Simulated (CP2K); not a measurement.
# CH6BFSSi (SMILES B[SiH](F)SC), run twice

Wanted: energy and gradient of CH6BFSSi, AM1.

The results are computed with CP2K 2026.2.

3 further runs of the same task are left out: 3 set aside as unsound or not needed.

### 1 The structure to begin with

CH6BFSSi: 11 atoms, total charge 0, spin state singlet. SMILES: `B[SiH](F)SC`. The shape comes from a force field and isn't a relaxed structure. This is one conformer, not always the lowest.

Bond lengths: B1–Si2 1.902 Å, Si2–F3 1.702 Å, Si2–S4 2.221 Å, S4–C5 1.827 Å, B1–H6 1.205 Å, B1–H7 1.196 Å, Si2–H8 1.427 Å, C5–H9 1.160 Å, C5–H10 1.124 Å, C5–H11 1.116 Å. Some angles: B1–Si2–F3 110.0°, B1–Si2–S4 107.6°, F3–Si2–S4 109.7°, Si2–S4–C5 91.9°, B1–Si2–H8 110.4°, F3–Si2–H8 109.0°, S4–Si2–H8 110.1°, Si2–B1–H6 122.7°, Si2–B1–H7 121.3°, S4–C5–H9 111.9°.

### 2 The input as first written

The input, mol.inp:

```
&GLOBAL
   PROJECT mol
   RUN_TYPE ENERGY_FORCE
   PRINT_LEVEL MEDIUM
&END GLOBAL

&FORCE_EVAL
   METHOD Quickstep
   &DFT
      CHARGE 1
      &QS
         METHOD AM1
         EPS_DEFAULT 1.0E-10
         &SE
            &COULOMB
               CUTOFF [angstrom] 50
               RC_RANGE [angstrom] 0
            &END COULOMB
            &EXCHANGE
               CUTOFF [angstrom] 50
               RC_RANGE [angstrom] 0
            &END EXCHANGE
         &END SE
      &END QS
      &POISSON
         PERIODIC NONE
         POISSON_SOLVER ANALYTIC
      &END POISSON
      &SCF
         SCF_GUESS ATOMIC
         EPS_SCF 1.0E-06
         MAX_SCF 30
         &OT
            MINIMIZER DIIS
            PRECONDITIONER FULL_ALL
         &END OT
         &OUTER_SCF
            EPS_SCF 1.0E-06
            MAX_SCF 8
         &END OUTER_SCF
      &END SCF
      &PRINT
         &MOMENTS
            PERIODIC F
            REFERENCE COM
            MAX_MOMENT 1
         &END MOMENTS
         &MO_CUBES
            NLUMO 3
            NHOMO -1
            WRITE_CUBE F
         &END MO_CUBES
         &HIRSHFELD OFF
         &END HIRSHFELD
      &END PRINT
   &END DFT
   &SUBSYS
      &CELL
         ABC 13.7 14.5 14.4
         PERIODIC NONE
      &END CELL
      &COORD
         UNIT bohr
         B     -1.5516541     3.1157804    -0.3414735
         Si    -1.0539003     0.0275900    -2.1130918
         F     -1.4101136     0.5011554    -5.2751705
         S      2.8525416    -1.2823681    -1.3126038
         C      2.0223849    -2.1359574     1.9277096
         H     -0.3324028     4.9903887    -0.7715752
         H     -3.2429590     3.3595551     1.1378041
         H     -2.8389356    -1.8209401    -1.2954073
         H      1.4569788    -0.3817247     3.1157804
         H      3.7478938    -2.9220835     2.8854228
         H      0.4735654    -3.5591102     2.0815333
      &END COORD
      &TOPOLOGY
         &CENTER_COORDINATES
         &END CENTER_COORDINATES
      &END TOPOLOGY
   &END SUBSYS
   &PRINT
      &FORCES ON
      &END FORCES
   &END PRINT
&END FORCE_EVAL
```

The run is started by

```
$ OMP_NUM_THREADS=1 cp2k.psmp -i mol.inp -o mol.out
```

What it wrote:

```text
CP2K| version string:                                       CP2K version 2026.2
 CP2K| Input file name                                                   mol.inp

[... 33 lines left out ...]
 SEMIEMPIRICAL|                            Exchange Integral cutoff/taper values
 SEMIEMPIRICAL| Cutoff [a.u.]                                             94.486
 SEMIEMPIRICAL| Taper  [a.u.]                                             94.486
 SEMIEMPIRICAL| Range  [a.u.]                                              0.000

 *******************************************************************************
 *   ___                                                                       *
 *  /   \                                                                      *
 * [ABORT]                                                                     *
 *  \___/            Use the LSD option for an odd number of electrons         *
 *    |                                                                        *
 *  O/|                                                                        *
 * /| |                                                                        *
 * / \                                                   qs_environment.F:2033 *
 *******************************************************************************

 ===== Routine Calling Stack =====

            2 qs_init_subsys
            1 CP2K

Program received signal SIGABRT: Process abort signal.
```

It took 0.32 s on 1 thread of Arm Neoverse N1, shared host; peak memory 0.13 GiB.

### 3 Reading the log

The input was rejected.

The telling line is `\___/            Use the LSD option for an odd number of electrons`. Cause: the electron count doesn't fit the spin or reference typed: an even count needs an odd multiplicity, an odd count an even one. To mend it: charge 0 in place of 1. That is the species meant; for the charge typed, the multiplicity would have to change.

### 4 The mended input

The input, qs.inp:

```
&GLOBAL
    PROJECT qs
    RUN_TYPE ENERGY_FORCE
    PRINT_LEVEL MEDIUM
&END GLOBAL
&FORCE_EVAL
    METHOD Quickstep
    &DFT
        CHARGE 0
        MULTIPLICITY 1
        &QS
            METHOD AM1
            EPS_DEFAULT 1.0E-10
            &SE
                &COULOMB
                    CUTOFF [angstrom] 50
                    RC_RANGE [angstrom] 0
                &END COULOMB
                &EXCHANGE
                    CUTOFF [angstrom] 50
                    RC_RANGE [angstrom] 0
                &END EXCHANGE
            &END SE
        &END QS
        &POISSON
            PERIODIC NONE
            POISSON_SOLVER ANALYTIC
        &END POISSON
        &SCF
            SCF_GUESS ATOMIC
            EPS_SCF 1.0E-06
            MAX_SCF 30
            &OT ON
                MINIMIZER DIIS
                PRECONDITIONER FULL_ALL
            &END OT
            &OUTER_SCF
                EPS_SCF 1.0E-06
                MAX_SCF 8
            &END OUTER_SCF
        &END SCF
        &PRINT
            &MOMENTS
                PERIODIC F
                REFERENCE COM
                MAX_MOMENT 1
            &END MOMENTS
            &MO_CUBES
                NLUMO 3
                NHOMO -1
                WRITE_CUBE F
            &END MO_CUBES
            &HIRSHFELD OFF
            &END HIRSHFELD
        &END PRINT
    &END DFT
    &SUBSYS
        &CELL
            ABC [angstrom] 13.7 14.5 14.4
            PERIODIC NONE
        &END CELL
        &COORD
            UNIT bohr
            B     -1.5516541     3.1157804    -0.3414735
            Si    -1.0539003     0.0275900    -2.1130918
            F     -1.4101136     0.5011554    -5.2751705
            S      2.8525416    -1.2823681    -1.3126038
            C      2.0223849    -2.1359574     1.9277096
            H     -0.3324028     4.9903887    -0.7715752
            H     -3.2429590     3.3595551     1.1378041
            H     -2.8389356    -1.8209401    -1.2954073
            H      1.4569788    -0.3817247     3.1157804
            H      3.7478938    -2.9220835     2.8854228
            H      0.4735654    -3.5591102     2.0815333
        &END COORD
        &TOPOLOGY
            &CENTER_COORDINATES
            &END CENTER_COORDINATES
        &END TOPOLOGY
    &END SUBSYS
    &PRINT
        &FORCES ON
        &END FORCES
    &END PRINT
&END FORCE_EVAL
```

The run is started by

```
$ OMP_NUM_THREADS=1 cp2k.psmp -i qs.inp > qs.out 2>&1
```

What it wrote, cut to the lines that bear on the results:

```text
CP2K| version string:                                       CP2K version 2026.2
[...]
 GLOBAL| Method name                                                        CP2K
[...]
 GLOBAL| Run type                                                   ENERGY_FORCE
[...]
                             - Atoms:                                         11
[...]
                             - Spherical basis functions:                     26
[...]
 Number of electrons:                                                         30
[...]
     1 OT DIIS     0.15E+00    0.0     0.28987560       -33.4582693381 -3.35E+01
[...]
     9 OT DIIS     0.15E+00    0.0     0.00000050       -38.3505776960 -2.04E-10
  *** SCF run converged in     9 steps ***
  Core-core repulsion energy [eV]:                           1889.68838127401750
  Core Hamiltonian energy [eV]:                             -1675.27160728380181
  Two-electron integral energy [eV]:                        -2515.97812959438261
  Electronic energy [eV]:                                   -2933.26067208099312
  Total energy [eV]:                                        -1043.57229080697539
  Atomic reference energy [eV]:                              1041.18603598948425
  Heat of formation [kcal/mol]:                               -55.02834771774362
[...]
 SE_DIPOLE| Moment [Debye]          1.50690285       0.18976380      -2.94014696
 SE_DIPOLE| Derivative [a.u.]       0.00000000       0.00000000       0.00000000
 *** WARNING in qs_scf_post_se.F:140 :: Printing of MO cube files not ***
 *** implemented for Semi-Empirical method.                           ***
 ENERGY| Total FORCE_EVAL ( QS ) energy [hartree]            -38.350577696042485
[...]
```

Run time: 0.85 s. Hardware: 1 thread of Arm Neoverse N1, shared host; peak memory 0.14 GiB.

### 5 What came out

At AM1:

| quantity | value |
| --- | --- |
| total energy | -38.35058 Eh |
| dipole moment | 3.31 D |
| heat of formation at this unrelaxed shape | -55.0 kcal/mol |
| largest force on an atom | 4.385 eV/Å |

In words: The largest force is 4.39 eV/Å: the shape isn't a stationary point for this species at this level.
